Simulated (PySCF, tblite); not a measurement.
# C₄H₅FSe: tautomers, NMR shifts, electronic excitations, part 2 of 3

tblite 0.8.0 and PySCF 2.14.0. Atoms count from 0. The steps go on from the part before.

### 11 Harmonic vibrations with GFN2-xTB

Job settings and geometry (Å):

```
{"job": {"kind": "ir", "xc": "GFN2-xTB", "basis": "xTB"}, "charge": 0, "multiplicity": 1}
F     -0.360170    -1.956378     0.687364
C     -0.657792    -0.938250    -0.178244
C     -1.457944     0.231670     0.341040
C     -0.029437     0.369121     0.019227
C      1.063198     1.092902     0.005106
Se     2.781437     0.445559    -0.499819
H     -0.835264    -1.343409    -1.168897
H     -1.730964     0.223175     1.387477
H     -2.201779     0.674577    -0.306020
H      1.073011     2.139322     0.278263
H      2.366553    -0.932948    -0.617424
```

What it wrote:

```text
mode    cm-1     km/mol
  1      82.7      2.79
  2     159.2      1.65
  3     199.8      8.10
  4     250.9      8.37
  5     345.9      1.38
  6     393.1      4.48
  7     475.5      3.27
  8     589.7     15.41
  9     759.4     37.35
 10     771.3     22.57
 11     814.0     19.68
 12     867.7     12.77
 13     927.3     12.90
 14     995.8     10.83
 15    1034.8     19.09
 16    1062.4      5.53
 17    1095.1     53.10
 18    1160.3     10.66
 19    1206.2     20.03
 20    1296.4     49.76
 21    1405.2     11.46
 22    1827.5     32.80
 23    2069.8    356.88
 24    3016.8     18.92
 25    3038.3     12.86
 26    3066.7     16.85
 27    3076.5      8.39
ZPE 191.334  H(298)-E 211.948  G(298)-E 107.191 kJ/mol  S 351.36 J/(mol K)
```

The strongest bands and the atoms that carry them (share of the mass-weighted mode):

```
cm⁻¹  km/mol                               atoms
 759    37.4          H10 54 %, C4 24 %, H9 15 %
 771    22.6                    H9 53 %, C4 19 %
 814    19.7  H8 26 %, F0 19 %, C2 17 %, H6 10 %
1095    53.1  C2 28 %, C1 22 %, H7 19 %, C3 11 %
1206    20.0           H6 38 %, H9 37 %, C4 11 %
1296    49.8                    C1 42 %, H6 32 %
1828    32.8                    C3 66 %, C4 26 %
2070   356.9                            H10 99 %
```

### 12 Geometry optimisation at PBE0-D3(BJ)/def2-SVP

This step treats C4H5FSe, `F[C@H]1C/C1=C/[SeH]`.

The job, as its differences from that of step 11:

```diff
@@ -1,2 +1,2 @@
-{"job": {"kind": "ir", "xc": "GFN2-xTB", "basis": "xTB"}, "charge": 0, "multiplicity": 1}
+{"job": {"xc": "PBE0", "basis": "def2-SVP", "d3": "d3bj", "grid": 1, "kind": "geom"}, "charge": 0, "multiplicity": 1}
 F     -0.360170    -1.956378     0.687364
```

What it wrote:

```text
step   0  E = -2655.70732683  max force = 0.017732
step   1  E = -2655.70873927  max force = 0.006501
step   2  E = -2655.70887225  max force = 0.000684
step   3  E = -2655.70887672  max force = 0.000353
optimisation converged
```

Wall time 62 s (1 thread of Intel Xeon at 2.50GHz, shared host); peak memory 0.68 GiB.

Along the way:

```
step  energy from step 0 (eV)  largest force component (eV/Å)
   0                   0.0000                          0.9118
   1                  -0.0384                          0.3343
   2                  -0.0421                          0.0352
   3                  -0.0422                          0.0182
```

Distances of close pairs at the start and the end, largest changes first:

```
   bond  before (Å)  after (Å)  change (Å)
Se5–H10       1.444      1.470      +0.026
  C2–H8       1.081      1.097      +0.016
  C2–H7       1.082      1.097      +0.015
  C3–C4       1.311      1.325      +0.014
 C4–Se5       1.904      1.890      -0.014
  C4–H9       1.082      1.095      +0.013
  C1–H6       1.085      1.098      +0.013
  C1–C3       1.464      1.454      -0.010
```

The final coordinates are the input of the step that follows.

```
                         at the end point                value
  point group (found at 0.08 Å tolerance)                   C1
rotational constants (GHz, main isotopes)  5.631, 1.016, 0.889
                        dipole moment (D)                 1.45
```

### 13 Harmonic vibrations (C₄H₅FSe, F[C@H]1C/C1=C/[SeH]): PBE0-D3(BJ)/def2-SVP

Job settings and geometry (Å):

```
{"job": {"xc": "PBE0", "basis": "def2-SVP", "d3": "d3bj", "grid": 2, "kind": "hessian"}, "charge": 0, "multiplicity": 1}
F     -0.423490    -1.911424     0.811180
C     -0.680780    -0.946302    -0.111510
C     -1.454366     0.281273     0.316425
C     -0.019738     0.344108    -0.005736
C      1.096062     1.056147    -0.063134
Se     2.819945     0.403782    -0.482415
H     -0.883918    -1.379421    -1.099414
H     -1.728666     0.333316     1.377302
H     -2.202379     0.696565    -0.370188
H      1.092202     2.129960     0.149849
H      2.401276    -1.002279    -0.577419
```

What it wrote:

```text
coarse grid: 45712 points
cycle   1  E = -2655.6651084976  dE = -2.248e-02  |g| = 4.792e-01  |ddm| = 3.669e+00
cycle   2  E = -2655.6462006617  dE =  1.891e-02  |g| = 6.073e-01  |ddm| = 1.158e+00
cycle   3  E = -2655.7083465821  dE = -6.215e-02  |g| = 4.971e-02  |ddm| = 6.767e-01
cycle   4  E = -2655.7087854804  dE = -4.389e-04  |g| = 1.864e-02  |ddm| = 6.904e-02
cycle   5  E = -2655.7088619017  dE = -7.642e-05  |g| = 7.287e-03  |ddm| = 2.859e-02
cycle   6  E = -2655.7088749235  dE = -1.302e-05  |g| = 2.645e-03  |ddm| = 1.107e-02
cycle   7  E = -2655.7088766358  dE = -1.712e-06  |g| = 5.785e-04  |ddm| = 3.352e-03
final grid: 96376 points
cycle   8  E = -2655.7088808810  dE =  1.231e-07  |g| = 9.301e-04  |ddm| = 2.451e-03
cycle   9  E = -2655.7088803815  dE =  4.995e-07  |g| = 1.660e-03  |ddm| = 2.592e-03
cycle  10  E = -2655.7088811074  dE = -7.259e-07  |g| = 1.148e-04  |ddm| = 1.653e-03
cycle  11  E = -2655.7088811110  dE = -3.607e-09  |g| = 1.366e-05  |ddm| = 1.522e-04
cycle  12  E = -2655.7088811110  dE = -5.502e-11  |g| = 4.039e-06  |ddm| = 1.849e-05
converged SCF energy = -2655.7088811110

mode    cm-1
  1      81.1
  2     155.9
  3     180.9
  4     275.0
  5     371.7
  6     414.3
  7     513.2
  8     646.6
  9     785.8
 10     814.0
 11     869.3
 12     896.3
 13     968.1
 14    1027.0
 15    1058.9
 16    1111.5
 17    1124.2
 18    1199.3
 19    1275.8
 20    1368.6
 21    1428.3
 22    1855.5
 23    2462.6
 24    3114.7
 25    3158.0
 26    3200.0
 27    3210.6
ZPE 200.775  H(298)-E 220.933  G(298)-E 116.785 kJ/mol  S 349.31 J/(mol K)
```

Wall time 8.7 min (1 thread of Intel Xeon at 2.50GHz, shared host); peak memory 2 GiB.

Zero-point energy 200.78 kJ/mol (xTB gave 191.33).

### 14 Single point (C4H5FSe, F[C@H]1C/C1=C/[SeH]): wB97X-D3(BJ)/def2-TZVP

Geometry: PBE0-D3(BJ)/def2-SVP.

The job, as its differences from that of step 13:

```diff
@@ -1,2 +1,2 @@
-{"job": {"xc": "PBE0", "basis": "def2-SVP", "d3": "d3bj", "grid": 2, "kind": "hessian"}, "charge": 0, "multiplicity": 1}
+{"job": {"kind": "sp", "xc": "wB97X", "basis": "def2-TZVP", "d3": "d3bj", "grid": 2}, "charge": 0, "multiplicity": 1}
 F     -0.423490    -1.911424     0.811180
```

What it wrote:

```text
coarse grid: 45712 points
cycle   1  E = -2656.7917409767  dE =  2.525e-01  |g| = 5.880e-01  |ddm| = 2.818e+00
cycle   2  E = -2656.8122890875  dE = -2.055e-02  |g| = 5.727e-01  |ddm| = 8.619e-01
cycle   3  E = -2656.8562805589  dE = -4.399e-02  |g| = 6.942e-02  |ddm| = 4.308e-01
cycle   4  E = -2656.8571289948  dE = -8.484e-04  |g| = 2.634e-02  |ddm| = 8.742e-02
cycle   5  E = -2656.8572862015  dE = -1.572e-04  |g| = 7.718e-03  |ddm| = 4.390e-02
cycle   6  E = -2656.8573043103  dE = -1.811e-05  |g| = 2.410e-03  |ddm| = 1.207e-02
cycle   7  E = -2656.8573070935  dE = -2.783e-06  |g| = 1.150e-03  |ddm| = 4.915e-03
final grid: 96376 points
cycle   8  E = -2656.8573220501  dE = -3.437e-07  |g| = 1.023e-03  |ddm| = 2.707e-03
cycle   9  E = -2656.8573220644  dE = -1.429e-08  |g| = 1.179e-03  |ddm| = 1.644e-03
cycle  10  E = -2656.8573223781  dE = -3.137e-07  |g| = 1.005e-04  |ddm| = 7.557e-04
cycle  11  E = -2656.8573223884  dE = -1.032e-08  |g| = 7.245e-05  |ddm| = 3.277e-04
cycle  12  E = -2656.8573223911  dE = -2.717e-09  |g| = 1.300e-05  |ddm| = 1.931e-04
converged SCF energy = -2656.8573223911
```

Wall time 37 s (1 thread of Intel Xeon at 2.50GHz, shared host); peak memory 0.85 GiB.

### 15 Single point (C4H5FSe, F[C@H]1C/C1=C/[SeH]): wB97X-D3(BJ)/def2-TZVP in diethylether

Geometry: PBE0-D3(BJ)/def2-SVP.

The job, as its differences from that of step 14:

```diff
@@ -1,2 +1,2 @@
-{"job": {"kind": "sp", "xc": "wB97X", "basis": "def2-TZVP", "d3": "d3bj", "grid": 2}, "charge": 0, "multiplicity": 1}
+{"job": {"kind": "sp", "xc": "wB97X", "basis": "def2-TZVP", "d3": "d3bj", "grid": 2, "solvent": "diethylether"}, "charge": 0, "multiplicity": 1}
 F     -0.423490    -1.911424     0.811180
```

What it wrote:

```text
final grid: 96376 points
cycle   1  E = -2656.8621370720  dE = -3.339e-04  |g| = 1.058e-02  |ddm| = 1.447e-01
cycle   2  E = -2656.8621630015  dE = -2.593e-05  |g| = 9.092e-03  |ddm| = 3.288e-02
cycle   3  E = -2656.8621752124  dE = -1.221e-05  |g| = 1.832e-03  |ddm| = 7.537e-03
cycle   4  E = -2656.8621768640  dE = -1.652e-06  |g| = 6.429e-04  |ddm| = 7.142e-03
cycle   5  E = -2656.8621770476  dE = -1.836e-07  |g| = 2.322e-04  |ddm| = 2.024e-03
cycle   6  E = -2656.8621770680  dE = -2.042e-08  |g| = 5.588e-05  |ddm| = 6.234e-04
cycle   7  E = -2656.8621770715  dE = -3.547e-09  |g| = 4.225e-05  |ddm| = 2.857e-04
converged SCF energy = -2656.8621770715
```

It took 34 s on 1 thread of Intel Xeon at 2.50GHz, shared host; peak memory 0.88 GiB.

### 16 Single point (C4H5FSe, F[C@H]1C/C1=C/[SeH]): wB97X-D3(BJ)/def2-TZVP in N,N-dimethylformamide

Geometry: PBE0-D3(BJ)/def2-SVP.

The job, as its differences from that of step 15:

```diff
@@ -1,2 +1,2 @@
-{"job": {"kind": "sp", "xc": "wB97X", "basis": "def2-TZVP", "d3": "d3bj", "grid": 2, "solvent": "diethylether"}, "charge": 0, "multiplicity": 1}
+{"job": {"kind": "sp", "xc": "wB97X", "basis": "def2-TZVP", "d3": "d3bj", "grid": 2, "solvent": "N,N-dimethylformamide"}, "charge": 0, "multiplicity": 1}
 F     -0.423490    -1.911424     0.811180
```

What it wrote:

```text
final grid: 96376 points
cycle   1  E = -2656.8642787601  dE = -6.723e-04  |g| = 1.459e-02  |ddm| = 2.068e-01
cycle   2  E = -2656.8643403020  dE = -6.154e-05  |g| = 1.186e-02  |ddm| = 5.046e-02
cycle   3  E = -2656.8643624946  dE = -2.219e-05  |g| = 2.915e-03  |ddm| = 1.111e-02
cycle   4  E = -2656.8643670064  dE = -4.512e-06  |g| = 9.398e-04  |ddm| = 1.223e-02
cycle   5  E = -2656.8643674254  dE = -4.189e-07  |g| = 3.399e-04  |ddm| = 2.891e-03
cycle   6  E = -2656.8643674786  dE = -5.318e-08  |g| = 9.055e-05  |ddm| = 9.534e-04
cycle   7  E = -2656.8643674895  dE = -1.098e-08  |g| = 6.452e-05  |ddm| = 4.978e-04
cycle   8  E = -2656.8643674913  dE = -1.723e-09  |g| = 1.273e-05  |ddm| = 1.353e-04
converged SCF energy = -2656.8643674913
```

Wall time 35 s (1 thread of Intel Xeon at 2.50GHz, shared host); peak memory 0.89 GiB.

### 17 Single point (C4H5FSe, F[C@H]1C/C1=C/[SeH]): wB97X-D3(BJ)/def2-TZVP in methanol

Geometry: PBE0-D3(BJ)/def2-SVP.

The job, as its differences from that of step 16:

```diff
@@ -1,2 +1,2 @@
-{"job": {"kind": "sp", "xc": "wB97X", "basis": "def2-TZVP", "d3": "d3bj", "grid": 2, "solvent": "N,N-dimethylformamide"}, "charge": 0, "multiplicity": 1}
+{"job": {"kind": "sp", "xc": "wB97X", "basis": "def2-TZVP", "d3": "d3bj", "grid": 2, "solvent": "methanol"}, "charge": 0, "multiplicity": 1}
 F     -0.423490    -1.911424     0.811180
```

What it wrote:

```text
final grid: 96376 points
cycle   1  E = -2656.8642344786  dE = -6.643e-04  |g| = 1.451e-02  |ddm| = 2.055e-01
cycle   2  E = -2656.8642950789  dE = -6.060e-05  |g| = 1.181e-02  |ddm| = 5.005e-02
cycle   3  E = -2656.8643170395  dE = -2.196e-05  |g| = 2.891e-03  |ddm| = 1.103e-02
cycle   4  E = -2656.8643214693  dE = -4.430e-06  |g| = 9.334e-04  |ddm| = 1.211e-02
cycle   5  E = -2656.8643218820  dE = -4.127e-07  |g| = 3.376e-04  |ddm| = 2.871e-03
cycle   6  E = -2656.8643219342  dE = -5.222e-08  |g| = 8.972e-05  |ddm| = 9.453e-04
cycle   7  E = -2656.8643219450  dE = -1.075e-08  |g| = 6.404e-05  |ddm| = 4.926e-04
cycle   8  E = -2656.8643219467  dE = -1.695e-09  |g| = 1.263e-05  |ddm| = 1.343e-04
converged SCF energy = -2656.8643219467
```

Run time: 36 s. Hardware: 1 thread of Intel Xeon at 2.50GHz, shared host; peak memory 0.88 GiB.

### 18 Tautomers: wB97X-D3(BJ)/def2-TZVP

This step combines the energies above: geometries from PBE0-D3(BJ)/def2-SVP, zero-point and thermal terms from PBE0-D3(BJ)/def2-SVP.

Job settings and geometry (Å):

```
{"job": {"kind": "ta", "tautomers": ["FC1CC1=C[SeH]"], "geom": {"xc": "PBE0", "basis": "def2-SVP", "d3": "d3bj", "grid": 1}, "hess": 1, "level": {"xc": "wB97X", "basis": "def2-TZVP", "d3": "d3bj", "solvents": ["diethylether", "N,N-dimethylformamide", "methanol"]}}, "charge": 0, "multiplicity": 1}
F     -2.043693    -1.046063     0.310830
C     -0.916513    -0.357457     0.570553
C     -0.718423     0.941088    -0.071208
C      0.102697    -0.253028    -0.560090
C      1.521938    -0.369746    -0.255822
Se     2.360166     0.344712     1.123003
H     -0.507118    -0.544885     1.570108
H     -0.153819     1.700505     0.478687
H     -1.497897     1.288522    -0.753207
H     -0.235504    -0.707955    -1.495580
H      2.099816    -0.981983    -0.961919
```

Output (the driver's rows laid out field by field):

```text
tautomers, wB97X-D3(BJ)/def2-TZVP // PBE0-D3(BJ)/def2-SVP

row 1
  formula                 C4H5FSe
  charge                  0
  multiplicity            1
  smiles                  F[C@@H]1C[C@H]1C=[Se]
  kept                    yes
  pieces                  1
  point_group             C1
  electronic              0.0
  enthalpy                0.0
  free_energy             0.0
  solution                diethylether 0.0, N,N-dimethylformamide 0.0, methanol 0.0
  share_gas               1.0
  share_solution          diethylether 1.0, N,N-dimethylformamide 1.0, methanol 1.0

row 2
  formula                 C4H5FSe
  charge                  0
  multiplicity            1
  smiles                  F[C@H]1C/C1=C/[SeH]
  kept                    yes
  pieces                  1
  point_group             C1
  electronic              51.03
  enthalpy                41.99
  free_energy             38.5
  solution                diethylether 38.35, N,N-dimethylformamide 38.24, methanol 38.24
  share_gas               1.799e-07
  share_solution          diethylether 1.911e-07, N,N-dimethylformamide 1.998e-07, methanol 1.998e-07
```

Wall time 26 min (1 thread of Intel Xeon at 2.50GHz, shared host); peak memory 0.88 GiB.

Energies above the first form (kJ/mol, gas phase, 298 K for the thermal columns):

```
   no.               tautomer  electronic  enthalpy  free energy
form 0  F[C@@H]1C[C@H]1C=[Se]         0.0       0.0          0.0
form 1    F[C@H]1C/C1=C/[SeH]        51.0      42.0         38.5
```

Free energies in a continuum (kJ/mol, same sign): N,N-dimethylformamide: form 0 0.0, form 1 38.2; diethylether: form 0 0.0, form 1 38.4; methanol: form 0 0.0, form 1 38.2.

Shares at 298 K in the gas phase: 0: 100 %, 1: 0 %.

### 19 NMR shifts: GIAO PBE0/pcSseg-1

Job settings and geometry (Å):

```
{"job": {"kind": "nmr", "xc": "PBE0", "basis": "pcSseg-1", "pop": false}, "charge": 0, "multiplicity": 1}
F     -2.043693    -1.046063     0.310830
C     -0.916513    -0.357457     0.570553
C     -0.718423     0.941088    -0.071208
C      0.102697    -0.253028    -0.560090
C      1.521938    -0.369746    -0.255822
Se     2.360166     0.344712     1.123003
H     -0.507118    -0.544885     1.570108
H     -0.153819     1.700505     0.478687
H     -1.497897     1.288522    -0.753207
H     -0.235504    -0.707955    -1.495580
H      2.099816    -0.981983    -0.961919
```

With the program's defaults for keys left out, this is: GIAO PBE0/pcSseg-1 NMR shielding, non-relativistic, gas phase.

What it wrote:

```text
coarse grid: 45712 points
cycle   1  E = -2655.8703517856  dE = -1.265e-01  |g| = 7.652e-01  |ddm| = 3.175e+00
cycle   2  E = -2655.8363682412  dE =  3.398e-02  |g| = 6.977e-01  |ddm| = 9.207e-01
cycle   3  E = -2655.8988438187  dE = -6.248e-02  |g| = 3.049e-01  |ddm| = 7.792e-01
cycle   4  E = -2655.9173174380  dE = -1.847e-02  |g| = 1.039e-01  |ddm| = 3.502e-01
cycle   5  E = -2655.9197576083  dE = -2.440e-03  |g| = 2.718e-02  |ddm| = 1.291e-01
cycle   6  E = -2655.9199515880  dE = -1.940e-04  |g| = 4.129e-03  |ddm| = 3.001e-02
cycle   7  E = -2655.9199549739  dE = -3.386e-06  |g| = 1.625e-03  |ddm| = 4.689e-03
final grid: 96376 points
cycle   8  E = -2655.9198924048  dE =  9.216e-07  |g| = 2.488e-03  |ddm| = 5.096e-03
cycle   9  E = -2655.9198884392  dE =  3.966e-06  |g| = 4.558e-03  |ddm| = 7.622e-03
cycle  10  E = -2655.9198939510  dE = -5.512e-06  |g| = 7.799e-04  |ddm| = 5.271e-03
cycle  11  E = -2655.9198941052  dE = -1.543e-07  |g| = 6.948e-05  |ddm| = 7.168e-04
cycle  12  E = -2655.9198941065  dE = -1.267e-09  |g| = 1.569e-05  |ddm| = 7.627e-05
cycle  13  E = -2655.9198941066  dE = -4.275e-11  |g| = 2.138e-06  |ddm| = 1.322e-05
converged SCF energy = -2655.9198941066

GIAO shielding tensors (ppm)
atom      isotropic    diamagn.    paramagn.     s11        s22        s33       span
  0 F      371.371     469.995     -98.624    312.338    389.071    412.704    100.366
  1 C       96.370     246.127    -149.757     45.449     76.201    167.460    122.010
  2 C      153.717     251.981     -98.264    133.469    152.157    175.525     42.055
  3 C      136.324     254.555    -118.231     69.838    145.558    193.577    123.740
  4 C      -98.668     252.621    -351.288   -291.146   -154.035    149.177    440.323
  5 Se    -376.261    2999.409   -3375.669  -3235.528   -188.954   2295.699   5531.227
  6 H       26.860      29.310      -2.451     21.380     28.275     30.925      9.545
  7 H       28.903      29.403      -0.500     23.309     28.108     35.290     11.981
  8 H       29.419      29.274       0.145     24.313     26.555     37.389     13.076
  9 H       27.542      31.323      -3.781     22.638     27.321     32.668     10.030
 10 H       18.915      28.579      -9.663     13.393     18.258     25.095     11.702
```

Wall time 36 s (1 thread of Intel Xeon at 2.50GHz, shared host); peak memory 0.83 GiB.

The references, computed at this level on geometries of the same kind, shield at (ppm): $^{1}$H TMS 31.27, $^{13}$C TMS 184.4, $^{19}$F CFCl3 177.2, $^{77}$Se Me2Se 1770. Their shielding less the atom's gives the shift. The references are single molecules in the gas phase, so shifts against H2O, NH3, PH3, H3PO4 or CFCl3 are not on the usual liquid scales and can be off by tens of ppm.

```
atoms                                                      environment  σ (ppm)  δ (ppm)
   C4                carbon double-bonded to a heavier main-group atom    -98.7    283.1
   C1                     three-membered-ring carbon bearing a halogen     96.4     88.0
   C3                                       three-membered-ring carbon    136.3     48.1
   C2                                       three-membered-ring carbon    153.7     30.7
  H10  hydrogen on a carbon double-bonded to a heavier main-group atom    18.92    12.35
   H6       hydrogen on a three-membered-ring carbon bearing a halogen    26.86     4.41
   H9                         hydrogen on a three-membered-ring carbon    27.54     3.72
   H7                         hydrogen on a three-membered-ring carbon    28.90     2.36
   H8                         hydrogen on a three-membered-ring carbon    29.42     1.85
   F0                                        fluorine on an sp3 carbon    371.4   -194.1
  Se5                                             selenium bonded to C     -376     2146
```

Ring of atoms C1, C2, C3: NICS(0) -38.2, NICS(1) -7.0, NICS(1)zz -20.4 ppm (means of both faces; NICS(1) differs between them: -8.2 and -5.8).

The two faces differ (NICS(1)zz -25.2 and -15.7 ppm).

In rings of three or four atoms NICS is ruled by the nearby σ bonds, so it says little on aromaticity.

(Continued in part 3 of 3.)
